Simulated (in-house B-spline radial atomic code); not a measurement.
**Pb³⁺: density, ELF and screening along the radius**

Aim: the shell structure of Pb³⁺ in the radial density, the electron localisation function and the screened nuclear charge, under several settings.

Program: in-house B-spline radial atomic code version 1. Level of theory: several methods, spin-polarised, as named in each step; spherical all-electron atom at the radial basis limit. These are calculated values, not measurements, unless marked.

### 1 The atom as given

| Item | Value |
| --- | --- |
| element | lead (Z = 82) |
| charge | +3 |
| electrons | 79 |
| configuration | [Xe] 4f14 5d10 6s1 |
| nucleus | point (non-relativistic runs) or finite (X2C runs) |

Outer shells as boxes (Hund's rule):

[Xe] 4f14 5d10 6s1
```
[Xe] core
4f [↑↓][↑↓][↑↓][↑↓][↑↓][↑↓][↑↓]
5d [↑↓][↑↓][↑↓][↑↓][↑↓]
6s [↑ ]
```

Where spins are not typed, each open shell is filled with up spins first.

### 2 BLYP, non-rel.

Settings of the run:

```ini
Z = 82
electrons = 79.0
configuration = [Xe] 4f14 5d10 6s1
hamiltonian = nr
method = b88,lyp
spin_polarised = True
```

Started as:

```console
> python run_scf.py task.json out
```

The settings of every run stand in task.json; they run in order.

From the run's result record (rounded, not every field):

```text
status: converged
scf [iteration, energy, orbital gradient]:
  - [1, -19522.9364237, 1.05]
  - [2, -19523.7501579, 0.351]
  - [3, -19526.775051, 0.0449]
  - [4, -19526.8012202, 0.0152]
  - [5, -19526.8030842, 0.00389]
  - [6, -19526.8033346, 0.00214]
  - [7, -19526.8034773, 0.000315]
  - [8, -19526.8034795, 2.73e-05]
  - [9, -19526.8034795, 2.14e-06]
  - [10, -19526.8034795, 4.3e-08]
energy [hartree]: {"total": -19526.8034795, "kinetic": 19522.9857514, "nuclear": -46387.7906402, "coulomb": 7700.95171858, "xc": -362.950309312}
orbitals [hartree, bohr; first row names the columns]:
  - ["name", "occ", "eps", "<r>", "<r^2>", "<1/r>", "r_max", "density_at_nucleus", "spin_orbit_zeta"]
  - ["1s up", 1.0, -2904.299, 0.018457, 0.00045515, 81.449, 0.012251, 173240.0, "-"]
  - ["1s down", 1.0, -2904.2982, 0.018457, 0.00045515, 81.449, 0.012251, 173240.0, "-"]
  - ["2s up", 1.0, -490.15061, 0.077617, 0.0070579, 19.205, 0.066514, 19232.0, "-"]
  - ["2s down", 1.0, -490.15022, 0.077617, 0.0070579, 19.205, 0.066514, 19232.0, "-"]
  - ["2p up", 3.0, -472.06198, 0.065549, 0.0051998, 19.246, 0.051554, "-", 41.706]
  - ["2p down", 3.0, -472.06154, 0.065549, 0.0051998, 19.246, 0.051554, "-", 41.706]
  - ["3s up", 1.0, -117.5951, 0.19524, 0.043406, 7.4705, 0.18128, 4337.4, "-"]
  - ["3s down", 1.0, -117.59457, 0.19524, 0.043406, 7.4705, 0.18128, 4337.4, "-"]
  - ["3p up", 3.0, -108.98429, 0.18576, 0.039864, 7.4284, 0.17031, "-", 9.1403]
  - ["3p down", 3.0, -108.98375, 0.18576, 0.039864, 7.4284, 0.17031, "-", 9.1403]
  - ["3d up", 5.0, -92.904306, 0.16189, 0.030566, 7.3651, 0.13352, "-", 1.4847]
  - ["3d down", 5.0, -92.903847, 0.16189, 0.030566, 7.3651, 0.13352, "-", 1.4847]
  - ["4s up", 1.0, -26.793074, 0.42676, 0.20499, 3.2922, 0.40213, 1094.9, "-"]
  - ["4s down", 1.0, -26.792093, 0.42675, 0.20498, 3.2922, 0.40213, 1094.9, "-"]
  - ["4p up", 3.0, -23.013958, 0.42944, 0.2091, 3.2074, 0.40054, "-", 2.1978]
  - ["4p down", 3.0, -23.01294, 0.42943, 0.20909, 3.2074, 0.40054, "-", 2.1979]
  - ["4d up", 5.0, -16.035432, 0.43371, 0.21669, 3.033, 0.39146, "-", 0.31567]
  - ["4d down", 5.0, -16.034367, 0.4337, 0.21667, 3.0331, 0.39146, "-", 0.31569]
  - ["5s up", 1.0, -5.2045129, 0.94854, 1.0075, 1.4062, 0.87442, 229.57, "-"]
  - ["5s down", 1.0, -5.2018406, 0.94814, 1.0065, 1.4065, 0.87452, 229.65, "-"]
  - ["5p up", 3.0, -3.9369806, 1.0178, 1.1673, 1.2994, 0.91957, "-", 0.40854]
  - ["5p down", 3.0, -3.9335415, 1.0167, 1.1645, 1.3003, 0.91962, "-", 0.40909]
  - ["4f up", 7.0, -6.5819836, 0.44413, 0.23514, 2.721, 0.34506, "-", 0.05557]
  - ["4f down", 7.0, -6.5808281, 0.4441, 0.2351, 2.7212, 0.34505, "-", 0.055576]
  - ["5d up", 5.0, -1.8892196, 1.2635, 1.8406, 1.0328, 1.062, "-", 0.039057]
  - ["5d down", 5.0, -1.880584, 1.2576, 1.8221, 1.0372, 1.0608, "-", 0.039412]
  - ["6s up", 1.0, -1.2331924, 2.323, 6.0079, 0.54328, 2.1016, 33.476, "-"]
sum_r [bohr^k]: {"-1": 565.7048, "1": 40.62329, "2": 41.13166}
density_at_nucleus [bohr^-3]: 396292.1
spin_density_at_nucleus [bohr^-3]: 33.49712
mass_velocity [hartree]: -3852.933
darwin [hartree]: 2718.19
radius_at_0.001 [bohr]: 3.52
radius_enclosing_fraction [bohr]: {"0.5": 0.3608, "0.9": 1.205, "0.99": 2.325}
slater [hartree]:
  F0(5d up,5d up): 0.71429
  F2(5d up,5d up): 0.37451
  F4(5d up,5d up): 0.25048
  F0(5d up,5d down): 0.71592
  F2(5d up,5d down): 0.37563
  F4(5d up,5d down): 0.25134
  F0(5d up,6s up): 0.46283
  G2(5d up,6s up): 0.071447
  F0(5d down,5d down): 0.71755
  F2(5d down,5d down): 0.37676
  F4(5d down,5d down): 0.25221
  F0(5d down,6s up): 0.4632
  F0(6s up,6s up): 0.3873
```

Wall time 0.29 s (1 thread, shared host).

radius_at_0.001 is where the density falls to 0.001 electrons per bohr³.

Fields along the radius, from the same record (one point in 2):

| r (bohr) | 4πr²n (1/bohr) | ELF | screened charge r·V (e) | reduced gradient s | 4πr²(n↑−n↓) |
| --- | --- | --- | --- | --- | --- |
| 0.00348 | 34.10 | 0.9982 | 80.06 | 0.4348 | 0.002807 |
| 0.00543 | 60.43 | 0.9958 | 79.02 | 0.4802 | 0.004761 |
| 0.00845 | 90.02 | 0.9842 | 77.48 | 0.5531 | 0.006258 |
| 0.0132 | 105.7 | 0.8969 | 75.26 | 0.6540 | 0.004793 |
| 0.0205 | 98.96 | 0.4840 | 72.19 | 0.6549 | 0.0002968 |
| 0.0319 | 107.0 | 0.3798 | 67.88 | 0.3357 | 0.003290 |
| 0.0497 | 145.2 | 0.7016 | 62.04 | 0.3151 | 0.01471 |
| 0.0775 | 133.2 | 0.4992 | 54.66 | 0.4401 | -0.001962 |
| 0.121 | 132.9 | 0.5121 | 45.69 | 0.2249 | 0.01599 |
| 0.188 | 118.0 | 0.6049 | 35.81 | 0.4409 | 0.01024 |
| 0.293 | 86.93 | 0.4151 | 25.61 | 0.1709 | 0.03682 |
| 0.456 | 78.81 | 0.6973 | 16.30 | 0.4376 | 0.0009005 |
| 0.710 | 27.66 | 0.2781 | 9.910 | 0.4496 | 0.1318 |
| 1.11 | 19.66 | 0.7254 | 5.422 | 0.4911 | -0.04131 |
| 1.72 | 5.446 | 0.3693 | 3.510 | 1.055 | 0.4954 |
| 2.69 | 0.7543 | 0.1901 | 3.055 | 2.086 | 0.4365 |
| 4.18 | 0.04024 | 0.2022 | 3.002 | 7.417 | 0.03703 |
| 6.51 | 0.0001737 | 0.02201 | 3.000 | 65.92 | 0.0001724 |

### 3 SCAN, non-rel.

Settings of the run:

```ini
Z = 82
electrons = 79.0
configuration = [Xe] 4f14 5d10 6s1
hamiltonian = nr
method = scan,scan
spin_polarised = True
```

Main fields:

```text
status: converged
scf [iteration, energy, orbital gradient]:
  - [1, -19527.3908221, 0.433]
  - [2, -19527.4133918, 0.00341]
  - [3, -19527.4135333, 0.00182]
  - [4, -19527.4135396, 0.00081]
  - [5, -19527.4135411, 8.17e-05]
  - [6, -19527.4135411, 2.57e-05]
  - [7, -19527.4135411, 1.25e-05]
  - [8, -19527.4135412, 2.33e-06]
  - [9, -19527.4135412, 6.39e-07]
energy [hartree]: {"total": -19527.4135412, "kinetic": 19522.971377, "nuclear": -46389.1914514, "coulomb": 7702.44213551, "xc": -363.635602232}
orbitals [hartree, bohr; first row names the columns]:
  - ["name", "occ", "eps", "<r>"]
  - ["1s up", 1.0, -2907.2177, 0.018459]
  - ["1s down", 1.0, -2907.2164, 0.018459]
  - ["2s up", 1.0, -491.48204, 0.07758]
  - ["2s down", 1.0, -491.48053, 0.077579]
  - ["2p up", 3.0, -473.14609, 0.065547]
  - ["2p down", 3.0, -473.14488, 0.065547]
  - ["3s up", 1.0, -118.37689, 0.19502]
  - ["3s down", 1.0, -118.37626, 0.19502]
  - ["3p up", 3.0, -109.58721, 0.18573]
  - ["3p down", 3.0, -109.58631, 0.18573]
  - ["3d up", 5.0, -93.234167, 0.16205]
  - ["3d down", 5.0, -93.233086, 0.16205]
  - ["4s up", 1.0, -27.236724, 0.42583]
  - ["4s down", 1.0, -27.236014, 0.42582]
  - ["4p up", 3.0, -23.352693, 0.42892]
  - ["4p down", 3.0, -23.351747, 0.42891]
  - ["4d up", 5.0, -16.225945, 0.43372]
  - ["4d down", 5.0, -16.224688, 0.43369]
  - ["5s up", 1.0, -5.3276629, 0.95006]
  - ["5s down", 1.0, -5.3283937, 0.95057]
  - ["5p up", 3.0, -4.0253254, 1.0188]
  - ["5p down", 3.0, -4.0258672, 1.0181]
  - ["4f up", 7.0, -6.647257, 0.4441]
  - ["4f down", 7.0, -6.6456669, 0.44405]
  - ["5d up", 5.0, -1.9197284, 1.2626]
  - ["5d down", 5.0, -1.9099695, 1.2484]
  - ["6s up", 1.0, -1.2457256, 2.3062]
sum_r [bohr^k]: {"-1": 565.7218, "1": 40.56209, "2": 40.89063}
```

Wall time 0.47 s (1 thread, shared host).

Meta-GGA runs start from a PBE run whose iterations are not counted.

The record's radial tables, every 4th point:

| r (bohr) | 4πr²n (1/bohr) | ELF | screened charge r·V (e) | reduced gradient s | 4πr²(n↑−n↓) |
| --- | --- | --- | --- | --- | --- |
| 0.00348 | 34.10 | 0.9982 | 80.06 | 0.4347 | 0.002884 |
| 0.00843 | 89.91 | 0.9844 | 77.49 | 0.5525 | 0.006455 |
| 0.0204 | 99.04 | 0.4885 | 72.22 | 0.6572 | 0.0006936 |
| 0.0496 | 145.1 | 0.7020 | 62.07 | 0.3141 | 0.01445 |
| 0.120 | 132.3 | 0.5027 | 45.87 | 0.2244 | 0.01246 |
| 0.291 | 86.46 | 0.4045 | 25.76 | 0.1739 | 0.02807 |
| 0.707 | 27.76 | 0.2762 | 9.947 | 0.4558 | 0.1295 |
| 1.71 | 5.547 | 0.3713 | 3.511 | 1.050 | 0.5055 |
| 4.15 | 0.03978 | 0.2019 | 3.002 | 7.490 | 0.03708 |

### 4 LDA (VWN5), X2C

Settings of the run:

```ini
Z = 82
electrons = 79.0
configuration = [Xe] 4f14 5d10 6s1
hamiltonian = x2c
method = lda,vwn
spin_polarised = True
nucleus = fermi
rms_radius = 5.5012
mass_number = 208
atomic_mass = 207.976652005
speed_of_light = 137.035999084
```

Main fields:

```text
status: converged
scf [iteration, energy, orbital gradient]:
  - [1, -20870.3301035, 0.839]
  - [2, -20871.5455948, 0.0829]
  - [3, -20871.735729, 0.0249]
  - [4, -20871.7482346, 0.0112]
  - [5, -20871.7491078, 0.00271]
  - [6, -20871.7492744, 0.00122]
  - [7, -20871.7492923, 9.98e-05]
  - [8, -20871.7492926, 1.79e-05]
  - [9, -20871.7492926, 1.13e-06]
  - [10, -20871.7492926, 2.13e-08]
energy [hartree]: {"total": -20871.7492926, "kinetic": 24289.6901166, "nuclear": -52773.4801267, "coulomb": 7993.69832093, "xc": -381.657603391}
orbitals [hartree, bohr; first row names the columns]:
  - ["name", "occ", "eps", "<r>"]
  - ["1s up", 1.0, -3223.1636, 0.0152]
  - ["1s down", 1.0, -3223.1617, 0.0152]
  - ["2s up", 1.0, -577.32574, 0.066762]
  - ["2s down", 1.0, -577.32507, 0.066762]
  - ["2p up", 3.0, -498.31868, 0.060768]
  - ["2p down", 3.0, -498.31808, 0.060768]
  - ["3s up", 1.0, -139.41361, 0.17414]
  - ["3s down", 1.0, -139.41288, 0.17414]
  - ["3p up", 3.0, -116.6198, 0.17561]
  - ["3p down", 3.0, -116.61909, 0.17561]
  - ["3d up", 5.0, -92.109669, 0.15991]
  - ["3d down", 5.0, -92.109037, 0.15991]
  - ["4s up", 1.0, -32.355882, 0.3846]
  - ["4s down", 1.0, -32.35479, 0.3846]
  - ["4p up", 3.0, -24.831566, 0.40918]
  - ["4p down", 3.0, -24.830352, 0.40917]
  - ["4d up", 5.0, -15.791235, 0.43142]
  - ["4d down", 5.0, -15.78987, 0.43141]
  - ["5s up", 1.0, -6.342263, 0.85385]
  - ["5s down", 1.0, -6.3394331, 0.85356]
  - ["5p up", 3.0, -4.2341884, 0.97379]
  - ["5p down", 3.0, -4.229799, 0.97265]
  - ["4f up", 7.0, -5.9522993, 0.45416]
  - ["4f down", 7.0, -5.950818, 0.45412]
  - ["5d up", 5.0, -1.8296341, 1.2824]
  - ["5d down", 5.0, -1.8170551, 1.2751]
  - ["6s up", 1.0, -1.4077132, 2.0877]
sum_r [bohr^k]: {"-1": 670.3188, "1": 39.84771, "2": 39.48952}
```

It took 0.39 s on 1 thread, shared host.

The record's radial tables, every 4th point:

| r (bohr) | 4πr²n (1/bohr) | ELF | screened charge r·V (e) | reduced gradient s | 4πr²(n↑−n↓) |
| --- | --- | --- | --- | --- | --- |
| 0.00339 | 74.67 | 0.9982 | 79.83 | 0.6909 | 0.008542 |
| 0.00815 | 118.8 | 0.9698 | 77.19 | 0.7061 | 0.009497 |
| 0.0196 | 100.8 | 0.3555 | 71.98 | 0.6227 | -0.0003920 |
| 0.0471 | 155.1 | 0.7414 | 62.14 | 0.3643 | 0.01687 |
| 0.113 | 134.6 | 0.5211 | 46.58 | 0.2065 | 0.02386 |
| 0.272 | 84.06 | 0.3638 | 26.99 | 0.1854 | 0.05045 |
| 0.655 | 32.85 | 0.3124 | 10.70 | 0.5043 | 0.1600 |
| 1.57 | 7.540 | 0.4557 | 3.688 | 0.8779 | 0.5679 |
| 3.78 | 0.05399 | 0.05198 | 3.002 | 7.193 | 0.04051 |

### 5 PBE, X2C

The settings differ from step 4 so:

```diff
@@ -4,3 +4,3 @@
 hamiltonian = x2c
-method = lda,vwn
+method = pbe,pbe
 spin_polarised = True
```

Main fields:

```text
status: converged
scf [iteration, energy, orbital gradient]:
  - [1, -20882.8968279, 0.817]
  - [2, -20884.1275243, 0.0801]
  - [3, -20884.3101668, 0.0231]
  - [4, -20884.3223668, 0.0104]
  - [5, -20884.3231763, 0.0027]
  - [6, -20884.3233465, 0.00111]
  - [7, -20884.3233622, 8.01e-05]
  - [8, -20884.3233624, 2e-05]
  - [9, -20884.3233624, 1.01e-06]
  - [10, -20884.3233624, 3.93e-08]
energy [hartree]: {"total": -20884.3233624, "kinetic": 24315.4009687, "nuclear": -52800.3076279, "coulomb": 7994.94944136, "xc": -394.366144595}
orbitals [hartree, bohr; first row names the columns]:
  - ["name", "occ", "eps", "<r>"]
  - ["1s up", 1.0, -3226.1173, 0.015186]
  - ["1s down", 1.0, -3226.1157, 0.015186]
  - ["2s up", 1.0, -577.78937, 0.066714]
  - ["2s down", 1.0, -577.78883, 0.066714]
  - ["2p up", 3.0, -498.42962, 0.060753]
  - ["2p down", 3.0, -498.42912, 0.060753]
  - ["3s up", 1.0, -139.53444, 0.17398]
  - ["3s down", 1.0, -139.53376, 0.17398]
  - ["3p up", 3.0, -116.64098, 0.17552]
  - ["3p down", 3.0, -116.64033, 0.17552]
  - ["3d up", 5.0, -92.095588, 0.15987]
  - ["3d down", 5.0, -92.095038, 0.15987]
  - ["4s up", 1.0, -32.40828, 0.3843]
  - ["4s down", 1.0, -32.407255, 0.38429]
  - ["4p up", 3.0, -24.854548, 0.40887]
  - ["4p down", 3.0, -24.853381, 0.40886]
  - ["4d up", 5.0, -15.78986, 0.43116]
  - ["4d down", 5.0, -15.788484, 0.43114]
  - ["5s up", 1.0, -6.3273451, 0.85489]
  - ["5s down", 1.0, -6.3248337, 0.85459]
  - ["5p up", 3.0, -4.2234739, 0.97481]
  - ["5p down", 3.0, -4.2193395, 0.97339]
  - ["4f up", 7.0, -5.9321076, 0.45411]
  - ["4f down", 7.0, -5.9305831, 0.45408]
  - ["5d up", 5.0, -1.8207643, 1.2813]
  - ["5d down", 5.0, -1.8066793, 1.273]
  - ["6s up", 1.0, -1.3921255, 2.096]
sum_r [bohr^k]: {"-1": 670.7147, "1": 39.84016, "2": 39.48472}
```

Wall time 0.43 s (1 thread, shared host).

Fields along the radius, from the same record (one point in 4):

| r (bohr) | 4πr²n (1/bohr) | ELF | screened charge r·V (e) | reduced gradient s | 4πr²(n↑−n↓) |
| --- | --- | --- | --- | --- | --- |
| 0.00339 | 74.84 | 0.9982 | 79.83 | 0.6912 | 0.008488 |
| 0.00816 | 119.0 | 0.9697 | 77.19 | 0.7067 | 0.009407 |
| 0.0196 | 100.8 | 0.3548 | 71.98 | 0.6227 | -0.0004376 |
| 0.0472 | 155.2 | 0.7419 | 62.11 | 0.3653 | 0.01632 |
| 0.114 | 135.4 | 0.5314 | 46.39 | 0.2061 | 0.02324 |
| 0.273 | 84.16 | 0.3679 | 26.91 | 0.1814 | 0.04846 |
| 0.657 | 32.56 | 0.3104 | 10.66 | 0.5026 | 0.1581 |
| 1.58 | 7.369 | 0.4501 | 3.668 | 0.8916 | 0.5841 |
| 3.80 | 0.05411 | 0.05600 | 3.002 | 7.059 | 0.04147 |

### 6 Results

| run | total energy (hartree) | highest level (eV) | radius holding 50 / 90 / 99 % (bohr) | radius at n = 0.001 (bohr) | ELF minima on the full grid (bohr) |
| --- | --- | --- | --- | --- | --- |
| BLYP, non-rel. | -19526.8035 | -33.557 | 0.361 / 1.21 / 2.33 | 3.52 | 0.026, 0.097, 0.23, 0.71, 2.7 |
| SCAN, non-rel. | -19527.4135 | -33.898 | 0.361 / 1.20 / 2.31 | 3.50 | 0.025, 0.096, 0.23, 0.71, 2.7 |
| LDA (VWN5), X2C | -20871.7493 | -38.306 | 0.355 / 1.19 / 2.26 | 3.38 | 0.024, 0.091, 0.22, 0.66 |
| PBE, X2C | -20884.3234 | -37.882 | 0.355 / 1.19 / 2.26 | 3.38 | 0.024, 0.091, 0.22, 0.66 |

In the first run ELF has 5 minima on the grid, which mark the borders between shells. On the record's full grid the screened charge (r times the electrostatic potential) falls from 81.9 near the nucleus to 3.00 at 8.1 bohr; far out it tends to the net charge, 3. The radius that holds 99 % of the electrons runs from 2.26 bohr (LDA (VWN5), X2C) to 2.33 bohr (BLYP, non-rel.). The grid is coarse (about 25 % a step), so the places of minima are rough. For X2C runs ELF uses the non-relativistic kinetic energy density, and the fields carry no picture-change correction.
